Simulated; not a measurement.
# ScAlN2: a trial structure relaxed

Where does this trial cell of ScAlN2 go when cell and atoms are let free?

Method: DFT PBE, scalar-relativistic, plane waves, PAW.

1 further run of the same task is left out (it didn't finish).

## (1) Starting point

The structure is hexagonal, space group P-6m2 (No. 187). Conventional cell: a = 4.175 Å, b = 4.175 Å, c = 4.379 Å, α = 90.00°, β = 90.00°, γ = 120.00°. Sc (site symmetry -6m2) has 6 N at 2.51 Å as nearest neighbours. Al (site symmetry -6m2) has 2 N at 1.48 Å as nearest neighbours. Around N (site symmetry 3m) lie 1 N at 1.42 Å and 1 Al at 1.48 Å.

Structure file:

```cif
data_structure
_symmetry_space_group_name_H-M 'P 1'
_symmetry_Int_Tables_number 1
_cell_length_a 4.1748
_cell_length_b 4.1748
_cell_length_c 4.3794
_cell_angle_alpha 90.000
_cell_angle_beta 90.000
_cell_angle_gamma 120.000
_cell_volume 66.10
loop_
_atom_site_label
_atom_site_type_symbol
_atom_site_fract_x
_atom_site_fract_y
_atom_site_fract_z
_atom_site_occupancy
Sc1 Sc 0.33333 0.66667 0.00000 1
Al1 Al 0.66667 0.33333 0.50000 1
N1 N 0.66667 0.33333 0.16193 1
N2 N 0.66667 0.33333 0.83807 1
```

A structure generator made this guess: random cell by space group and Wyckoff sites (P-6m2, No. 187). The dimensions are guesses.

## (2) Probe: one point on a coarse mesh

input.yaml

```yaml
crystal:
  lattice:
    - [4.17477361, 0.0, 0.0]
    - [-2.08738681, 3.61546001, 0.0]
    - [0.0, 0.0, 4.37938768]
  atoms:
    - { symbol: Sc, position: [0.33333333, 0.66666667, 0.0] }
    - { symbol: Al, position: [0.66666667, 0.33333333, 0.5] }
    - { symbol: "N", position: [0.66666667, 0.33333333, 0.1619336] }
    - { symbol: "N", position: [0.66666667, 0.33333333, 0.8380664] }
basis:
  ecutwfc: 420
kpoints:
  mp_grid: { grid: [6, 6, 4] }
hamiltonian:
  xc: pbe
scf:
  occupations: { method: gaussian, width: 0.1 }
  lower_state_search: "off"
output:
  forces: true
  stress: true
  eigenvalues: true
```

Command:

```console
dft run input.yaml --threads 1 --pin off --max-ram 2560MiB --backend cpu --events-out ev --progress --plain --runs-dir out
```

What it wrote, shortened:

```text
[...]
SCF converged after 9 iterations
Free energy (F): -3438.371980 eV
[...]
E sigma→0 (E₀):  -3438.369715 eV
Entropy (-TS):   -0.004531 eV (-1.133 meV/atom)
Fermi energy:    7.432465 eV
[...]
--- Forces (eV/Å), atoms counted from 1 ---
  atom   1  Sc     0.00000000    -0.00000000     0.00000000
  atom   2  Al     0.00000000    -0.00000000     0.00000000
  atom   3  N      0.00000000    -0.00000000   -14.68397125
  atom   4  N      0.00000000    -0.00000000    14.68397125
[...]
--- Stress (GPa, compression-positive) ---
      -13.951236       0.000000      -0.000000
        0.000000     -13.951236      -0.000000
       -0.000000      -0.000000      81.825853
  P = ⅓ Tr σ = 17.9745 GPa (179.745 kbar)
--- Band table (eV; the first three rows and the last of 21) ---
  k-point 0: bands = ["-43.4356", "-22.1262", "-22.1262", "-21.8556", "-12.9560", "-6.0316", "-2.6302", "0.4026", "0.4026", "5.1555", "5.1555", "5.3138", "8.1345", "9.1897", "9.1897", "9.3269"]
[...]
```

Wall time 2.3 s (1 thread of Arm Neoverse V2, shared host); peak memory 0.32 GiB.

From the probe: pressure 18.0 GPa, largest force 14.68 eV/Å, gap on this mesh none (metal). A guess like this is first relaxed loosely on the coarse mesh.

## (3) Spin check on a coarse mesh

input.yaml, as its differences from that of step 2:

```diff
@@ -8,4 +8,4 @@
     - { symbol: Al, position: [0.66666667, 0.33333333, 0.5] }
-    - { symbol: "N", position: [0.66666667, 0.33333333, 0.1619336] }
-    - { symbol: "N", position: [0.66666667, 0.33333333, 0.8380664] }
+    - { symbol: "N", position: [0.66666667, 0.33333333, 0.1619336], spin: 1.0 }
+    - { symbol: "N", position: [0.66666667, 0.33333333, 0.8380664], spin: 1.0 }
 basis:
@@ -23 +23,4 @@
   eigenvalues: true
+  populations: true
+magnetization:
+  spin_polarized: true
```

Command:

```console
dft run input.yaml --threads 1 --pin off --max-ram 2560MiB --backend cpu --events-out ev --progress --plain --runs-dir out
```

What it wrote, shortened:

```text
[...]
SCF converged after 17 iterations
Magnetization: -0.0000 μB (12.0000 up, 12.0000 down)
Absolute magnetization: 0.0000 μB (∫|ρ↑−ρ↓|, with the PAW one-centre terms)
Spin contamination: 0.0000 ħ² per cell (⟨S²⟩ above its minimum at these occupations)
[...]
--- Band table (eV; the first three rows and the last of 42) ---
  k-point 0 ↑: bands = ["-43.4357", "-22.1262", "-22.1262", "-21.8556", "-12.9559", "-6.0315", "-2.6301", "0.4027", "0.4027", "5.1556", "5.1556", "5.3139", "8.1345", "9.1897", "9.1897", "9.3270", "9.3270"]
[...]
--- Löwdin populations: 4 sites ---
  site symbol       q [e]    m [muB]
     0     Sc     10.0600    -0.0000
     1     Al      2.3665    -0.0000
     2      N      5.6909     0.0000
     3      N      5.6909     0.0000
  spilling = 0.007984 (of n_electrons = 24.000000)
```

Run time: 8.7 s. Hardware: 1 thread of Arm Neoverse V2, shared host; peak memory 0.34 GiB.

By site:

| atom | Löwdin electrons |
| --- | --- |
| Sc1 | 10.06 |
| Al2 | 2.37 |
| N3 | 5.69 |
| N4 | 5.69 |

The Löwdin counts miss 0.19 of the 24 electrons, which the atomic orbitals do not span, so they are no charges.

The same cell is solved with trial moments on N. The largest site moment that stays is 0.00 μB and the cell's total 0.00 μB. The workflow keeps spin only above 0.25 μB on a site, so the next run goes without spin.

[end of part 1 of 3]
